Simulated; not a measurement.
Write a Python script for the Python package of the program (0.2.0) that makes vertical energies of changing the electron count of CH₇GeNS, SMILES NC[S][GeH3]. Use (for the species named): r2scan0, def2-SVPD basis, multiplicity 1.

```xyz
11

N    -1.0191    1.1182   -0.1435
C     0.3461    1.0370   -0.4753
S     1.2088    0.2608    0.8977
Ge    0.4351   -1.7493    0.5735
H    -1.5407    1.5878   -0.9983
H    -1.1634    1.8578    0.6332
H     0.8113    2.0494   -0.6505
H     0.5187    0.4532   -1.4048
H     0.7088   -2.2277   -0.8124
H     0.9484   -2.7532    1.6355
H    -1.1886   -1.6910    0.7655
```

`run_ip.py`:
```python
import logging
import sys

import dft as az

logging.basicConfig(stream=sys.stdout, format="%(name)s: %(message)s")
logger = logging.getLogger("calc")
logger.setLevel(logging.INFO)

BASIS = "def2-SVPD"
FUNCTIONAL = "R2SCAN0"


def energy(molecule, charge=0, unpaired=0):
    calc = (
        molecule.calculation()
        .basis(gaussian=BASIS)
        .functional(FUNCTIONAL)
    )
    if charge:
        calc = calc.charge(charge)
    if unpaired:
        calc = calc.spin("collinear", total=unpaired)
    return calc.run(threads=1, pin="off").report["free_energy_ev"]

ch7gens = (
    az.Crystal.molecule()
    .atom("N", (-1.0191, 1.1182, -0.1435))
    .atom("C", (0.3461, 1.037, -0.4753))
    .atom("S", (1.2088, 0.2608, 0.8977))
    .atom("Ge", (0.4351, -1.7493, 0.5735))
    .atom("H", (-1.5407, 1.5878, -0.9983))
    .atom("H", (-1.1634, 1.8578, 0.6332))
    .atom("H", (0.8113, 2.0494, -0.6505))
    .atom("H", (0.5187, 0.4532, -1.4048))
    .atom("H", (0.7088, -2.2277, -0.8124))
    .atom("H", (0.9484, -2.7532, 1.6355))
    .atom("H", (-1.1886, -1.691, 0.7655))
)

parent = energy(ch7gens, 0, 0)
cation = energy(ch7gens, 1, 1)
logger.info(f"E(N)   = {parent:.5f} eV")
logger.info(f"E(N-1) = {cation:.5f} eV  (1 unpaired)")
logger.info(f"vertical ionisation energy {cation - parent:.3f} eV")
anion = energy(ch7gens, -1, 1)
logger.info(f"E(N+1) = {anion:.5f} eV  (1 unpaired)")
logger.info(f"vertical electron affinity {parent - anion:.3f} eV" + ("" if anion < parent else " (unbound in this basis)"))
logger.info(f"fundamental gap IP - EA = {cation + anion - 2 * parent:.3f} eV")
```

```console
$ python run_ip.py
calc: E(N)   = -69979.01647 eV
calc: E(N-1) = -69970.07876 eV  (1 unpaired)
calc: vertical ionisation energy 8.938 eV
calc: E(N+1) = -69977.74265 eV  (1 unpaired)
calc: vertical electron affinity -1.274 eV (unbound in this basis)
calc: fundamental gap IP - EA = 10.212 eV
```

At this unrelaxed geometry removing an electron costs 8.94 eV and an added one is unbound in this basis (by 1.27 eV).

Total energies depend on the basis set; only differences at equal settings carry meaning. The geometry is a force-field or estimated start, not a minimum of this method, and the basis set is short of its limit. All parts are taken at fixed geometry, without zero-point energy. At an unrelaxed start these energies can be a whole eV from those at the minimum, and a small affinity can change sign. A negative electron affinity means that the anion is unbound here; its size hangs on the basis and tends to about zero as the basis grows, and so does its part in any gap built on it. Hardware and time: 71 s on 1 thread of Intel(R) Xeon(R) Processor @ 2.30GHz (shared host), peak memory 0.81 GiB.
